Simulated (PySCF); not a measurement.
# C₅H₅F₃O₂: runs on many settings

Aim: see how C₅H₅F₃O₂ (`COC(=O)/C=C/C(F)(F)F`) answers to the choice of functional, basis, grid and SCF options, and what happens with inputs that are wrong on purpose.

The runs use PySCF 2.14.0, with density-fitted response routines of our own; the level of theory stands in each step. All values are computed, except where a source is named. Atoms are numbered from 0 throughout.

### Step 1. Starting geometry

15 atoms, charge 0, multiplicity 1; geometry from: GFN2-xTB.

Bonds of the start (Å): C0–O1 1.42, O1–C2 1.33, C2–O3 1.20, C2–C4 1.49, C4–C5 1.33, C5–C6 1.50, C6–F7 1.34, C6–F8 1.34, C6–F9 1.34, C0–H10 1.09, C0–H11 1.09, C0–H12 1.09, C4–H13 1.08, C5–H14 1.08.

### Step 2. NMR shieldings: PBE0/pcSseg-1

Job settings and geometry (Å):

```
{"job": {"kind": "nmr", "xc": "PBE0", "basis": "pcSseg-1"}, "charge": 0, "multiplicity": 1}
C      3.121030    -0.368444    -0.259958
O      1.790178    -0.702610     0.114277
C      0.856762     0.207684    -0.159766
O      1.070628     1.265213    -0.691744
C     -0.483710    -0.264739     0.283791
C     -1.553262     0.497125     0.103940
C     -2.935629     0.097317     0.519215
F     -3.777699     0.064577    -0.526479
F     -3.460043     0.965915     1.398945
F     -2.989465    -1.110578     1.094011
H      3.180857    -0.206742    -1.338177
H      3.438740     0.543327     0.249864
H      3.740880    -1.209891     0.037527
H     -0.522817    -1.239340     0.746944
H     -1.480864     1.469176    -0.364097
```

With the program's defaults for keys left out, this is: GIAO PBE0/pcSseg-1 NMR shielding, non-relativistic, gas phase.

Run with:

```
> OMP_NUM_THREADS=1 python probes_run.py task.json out
```

One launch serves the whole session: the jobs run in the order shown.

What it wrote:

```text
coarse grid: 13960 points
cycle   1  E = -642.4416704177  dE =  1.796e+00  |g| = 1.203e+00  |ddm| = 3.522e+00
cycle   2  E = -641.9716029502  dE =  4.701e-01  |g| = 2.040e+00  |ddm| = 2.254e+00
cycle   3  E = -642.6753840211  dE = -7.038e-01  |g| = 3.349e-01  |ddm| = 1.704e+00
cycle   4  E = -642.6948077515  dE = -1.942e-02  |g| = 1.028e-01  |ddm| = 2.789e-01
cycle   5  E = -642.6964102807  dE = -1.603e-03  |g| = 3.097e-02  |ddm| = 7.117e-02
cycle   6  E = -642.6966154073  dE = -2.051e-04  |g| = 8.203e-03  |ddm| = 2.727e-02
cycle   7  E = -642.6966289726  dE = -1.357e-05  |g| = 3.204e-03  |ddm| = 8.081e-03
cycle   8  E = -642.6966313675  dE = -2.395e-06  |g| = 6.663e-04  |ddm| = 2.719e-03
final grid: 140128 points
cycle   9  E = -642.7959451940  dE = -4.116e-05  |g| = 1.332e-02  |ddm| = 3.294e-02
cycle  10  E = -642.7959033279  dE =  4.187e-05  |g| = 2.050e-02  |ddm| = 2.214e-02
cycle  11  E = -642.7959765325  dE = -7.320e-05  |g| = 2.100e-03  |ddm| = 1.405e-02
cycle  12  E = -642.7959772845  dE = -7.520e-07  |g| = 5.791e-04  |ddm| = 1.620e-03
cycle  13  E = -642.7959773376  dE = -5.317e-08  |g| = 2.047e-04  |ddm| = 4.916e-04
cycle  14  E = -642.7959773464  dE = -8.764e-09  |g| = 3.723e-05  |ddm| = 1.645e-04
cycle  15  E = -642.7959773467  dE = -2.642e-10  |g| = 1.048e-05  |ddm| = 3.266e-05
converged SCF energy = -642.7959773467

GIAO shielding tensors (ppm)
atom      isotropic    diamagn.    paramagn.     s11        s22        s33       span
  0 C      132.251     242.399    -110.148    102.670    116.308    177.774     75.104
  1 O      136.462     401.551    -265.089    -46.819    226.953    229.252    276.071
  2 C       15.314     252.079    -236.765    -80.547     55.501     70.989    151.536
  3 O      -83.777     404.123    -487.901   -347.805   -238.883    335.356    683.161
  4 C       50.314     256.599    -206.285    -55.721     61.785    144.878    200.598
  5 C       44.600     257.630    -213.029    -68.540     56.289    146.052    214.591
  6 C       55.116     242.457    -187.341     49.989     54.566     60.794     10.805
  7 F      247.072     469.287    -222.215    162.374    245.788    333.053    170.679
  8 F      247.120     468.909    -221.789    162.412    245.929    333.019    170.607
  9 F      267.956     475.026    -207.071    181.342    268.951    353.574    172.232
 10 H       27.609      27.880      -0.271     23.939     25.533     33.355      9.416
 11 H       27.606      27.735      -0.128     23.940     25.539     33.340      9.400
 12 H       27.811      27.195       0.616     24.063     26.328     33.041      8.978
 13 H       25.101      33.402      -8.301     22.010     22.338     30.954      8.944
 14 H       24.625      31.843      -7.218     22.779     22.851     28.245      5.466
```

It took 72 s on 1 thread of Arm Neoverse N1, shared host; peak memory 0.83 GiB.

Shifts follow as δ = σ(reference) − σ, with reference shieldings (ppm) from runs at the same level and on the same kind of geometry: 1H TMS 31.72, 13C TMS 186.9, 19F CFCl3 170.9, 17O H2O 336.1. The references are single molecules in the gas phase, so shifts against H2O, NH3, PH3, H3PO4 or CFCl3 are not on the usual liquid scales and can be off by tens of ppm. Atoms listed in one row are averaged.

```
        atoms                                environment  σ (ppm)  δ (ppm)  δ scaled to CDCl3
           C2                      ester carbonyl carbon     15.3    171.6              165.6
           C5                 β carbon of a C=C–C=O unit     44.6    142.3              137.0
           C4                 α carbon of a C=C–C=O unit     50.3    136.6              131.4
           C6                                 CF3 carbon     55.1    131.8              126.7
           C0                  methyl carbon bonded to O    132.3     54.7               51.4
          H14   hydrogen on a β carbon of a C=C–C=O unit    24.62     7.09               6.79
          H13  hydrogen on an α carbon of a C=C–C=O unit    25.10     6.62               6.34
H10, H11, H12    hydrogen on a methyl carbon bonded to O    27.68     4.04               3.92
           O3                      ester carbonyl oxygen    -83.8    419.9                  –
           O1                        ester alkoxy oxygen    136.5    199.6                  –
   F7, F8, F9                    fluorine of a CF3 group    254.0    -83.1                  –
```

The scaled column applies a straight-line fit of computed shieldings to shifts measured in CDCl3, and one for carbons that bear F (root-mean-square error 0.16 ppm for H, 1.9 ppm for C).

Charges from the same density, by scheme (e):

```
     atoms  Mulliken    IAO  Hirshfeld  ESP fit
        C0     -0.03  -0.22      -0.03    -0.19
        O1     -0.47  -0.33      -0.09    -0.36
        C2      0.55   0.51       0.21     0.88
        O3     -0.40  -0.46      -0.25    -0.55
        C4     -0.18  -0.17      -0.04    -0.40
        C5     -0.20  -0.16      -0.05    -0.18
        C6      0.86   0.81       0.26     0.68
F7, F8, F9     -0.27  -0.28      -0.09    -0.21
```

Mayer bond orders: C0–O1 0.86, O1–C2 1.10, C2–O3 1.95, C2–C4 0.97, C4–C5 1.80, C5–C6 1.03, C6–F7 1.00, C6–F8 1.00, C6–F9 1.01.

The fields below are evaluated on a grid from the run's orbitals.

Frontier orbitals at PBE0/pcSseg-1, with the share of their density that lies nearest to each atom:

```
orbital  energy (eV)                    lies on
   HOMO        -8.62   O3 72 %; O1 11 %; C4 7 %
   LUMO        -2.11  C5 28 %; C4 21 %; C2 15 %
```

ELF in a plane through or near 11 of the atoms.

Ten even steps from ' ' (0.00) to '@' (1.00):
```
                                                        
                                                        
                                                        
                            ....      ....              
          ==::      ..    ..@@@@..  --++++==::          
      ..@@@@@@    --++::  ==@@@@**  **%%##%%++..        
      ##@@@@@@--..**%%**  ++@@@@%%  ##%%++%%++..        
      ##@@@@@@**--##%%**  --@@@@**  ::####**..          
      --%%@@%%--##++::**::**--::++::--====--            
        ..==..%%++##%%**==@@::::%%++@@::##--            
          ::--::====**----%%++####--@@**..--            
          ::****--  --==--==::++--++##**--::            
            --::  ..######==  --%%@@**..                
                  ++%%::++##  ==@@@@@@..                
                  **%%##%%%%..::@@@@@@::                
                  --######**    %%@@##..                
                    ::----::    ..::                    
                                                        
                                                        
                                                        
```
The map spans 12.8 Å across and 8.2 Å up, centred on the molecule. Atoms in the plane (x, y in Å): C0 (-3.2, 0.2), O1 (-1.8, 0.6), C2 (-0.9, -0.3), O3 (-1.1, -1.5), C4 (0.5, 0.3), C5 (1.6, -0.4), C6 (3.0, 0.1), F9 (3.0, 1.5), H12 (-3.8, 1.0), H13 (0.5, 1.4), H14 (1.5, -1.5).

On the surface of density 0.002 e/bohr³ the electrostatic potential runs from -1.33 V near O3 to 1.19 V near H12.

### Step 3. Excited states and response: PBE0/def2-SVPD

The job, as its differences from that of step 2:

```diff
@@ -1,2 +1,2 @@
-{"job": {"kind": "nmr", "xc": "PBE0", "basis": "pcSseg-1"}, "charge": 0, "multiplicity": 1}
+{"job": {"kind": "uv", "xc": "PBE0", "basis": "def2-SVPD", "nstates": 6, "ntriplets": 2}, "charge": 0, "multiplicity": 1}
 C      3.121030    -0.368444    -0.259958
```

With the program's defaults for keys left out, this is: TDDFT PBE0/def2-SVPD, vertical, gas phase, core orbitals frozen in the response.

What it wrote:

```text
coarse grid: 13960 points
cycle   1  E = -642.0670365546  dE =  1.723e+00  |g| = 1.141e+00  |ddm| = 5.747e+00
cycle   2  E = -641.6041115744  dE =  4.629e-01  |g| = 1.962e+00  |ddm| = 4.659e+00
cycle   3  E = -642.2890350794  dE = -6.849e-01  |g| = 3.254e-01  |ddm| = 3.477e+00
cycle   4  E = -642.3082810336  dE = -1.925e-02  |g| = 9.553e-02  |ddm| = 4.684e-01
cycle   5  E = -642.3097196907  dE = -1.439e-03  |g| = 3.230e-02  |ddm| = 1.319e-01
cycle   6  E = -642.3099494082  dE = -2.297e-04  |g| = 7.352e-03  |ddm| = 5.467e-02
cycle   7  E = -642.3099603156  dE = -1.091e-05  |g| = 3.045e-03  |ddm| = 1.707e-02
cycle   8  E = -642.3099625524  dE = -2.237e-06  |g| = 6.371e-04  |ddm| = 5.522e-03
final grid: 140128 points
cycle   9  E = -642.4091838320  dE = -3.677e-05  |g| = 1.260e-02  |ddm| = 1.635e-01
cycle  10  E = -642.4091435960  dE =  4.024e-05  |g| = 1.950e-02  |ddm| = 4.383e-02
cycle  11  E = -642.4092134881  dE = -6.989e-05  |g| = 1.955e-03  |ddm| = 2.640e-02
cycle  12  E = -642.4092141797  dE = -6.916e-07  |g| = 5.253e-04  |ddm| = 2.701e-03
cycle  13  E = -642.4092142271  dE = -4.741e-08  |g| = 1.797e-04  |ddm| = 8.538e-04
cycle  14  E = -642.4092142341  dE = -6.966e-09  |g| = 3.597e-05  |ddm| = 2.714e-04
cycle  15  E = -642.4092142344  dE = -2.483e-10  |g| = 1.221e-05  |ddm| = 6.570e-05
converged SCF energy = -642.4092142344

Static polarisability (au): isotropic 72.146, principal 51.625 64.299 100.513

Singlet excitations
state   eV       nm        f      main configurations
  1   4.6994    263.8   0.00006   H->L 0.97
  2   6.2423    198.6   0.01678   H-2->L 0.75, H-1->L 0.23
  3   6.5014    190.7   0.52307   H-1->L 0.73, H-2->L 0.23
  4   7.0580    175.7   0.00105   H-3->L 0.92
  5   7.5782    163.6   0.00055   H-4->L 0.86
  6   8.0531    154.0   0.03535   H->L+1 0.96

Triplet excitations (Tamm-Dancoff, eV): 3.8383 4.3128
```

Wall time 2 min (1 thread of Arm Neoverse N1, shared host); peak memory 1 GiB.

Frontier orbitals and where they lie:

```
orbital      eV                      atoms
 HOMO−3  -10.74  O1 38 %, C0 20 %, O3 10 %
 HOMO−2   -9.38  O1 46 %, O3 19 %, C0 12 %
 HOMO−1   -9.11  C5 33 %, C4 31 %, O3 16 %
   HOMO   -8.72   O3 68 %, O1 10 %, C2 9 %
   LUMO   -2.22  C5 27 %, C4 23 %, C2 15 %
 LUMO+1    0.49  C0 24 %, C2 17 %, O1 10 %
 LUMO+2    1.10  C6 15 %, C0 11 %, C5 10 %
```

With each of the 6 states as a Gaussian band of 0.4 eV half-width at 1/e, the curve within the window shown has maxima at 190 nm (ε 22,000), 154 nm (ε 1,400) L/(mol cm). Beyond the last state computed it falls off for lack of states. The curve at chosen wavelengths:

nm, ε (L/mol/cm) and a bar:
```
      148        816 #
      154       1432 ##
      160        764 #
      166        260 
      173       1600 ##
      179       7543 ##########
      185      17319 ########################
      191      21586 ##############################
      197      16262 #######################
      203       8126 ###########
      210       2394 ###
      216        638 #
      222        140 
      228         27 
      234          5 
      240          1 
      247          1 
      253          2 
      259          2 
      265          2 
      271          2 
      277          2 
      284          1 
      290          1 
      296          0 
      302          0
```

Leading natural transition orbitals of singlet state 3: the hole lies on C4, C5 about 31 % each; O1 11 %; the particle on C2, C5 about 22 % each; O3 15 %; C4 14 %.

Leading natural transition orbitals of singlet state 1: the hole lies on O3 73 %; O1 10 %; C4 6 %; the particle on C2, C5 about 23 % each; C4 16 %; O3 15 %.

Further results of this job:

```
           property  computed
  dipole moment (D)      3.03
polarisability (Å³)     10.69
 HOMO–LUMO gap (eV)      6.49
      −ε(HOMO) (eV)      8.72
```

(Continued in part 2 of 2.)
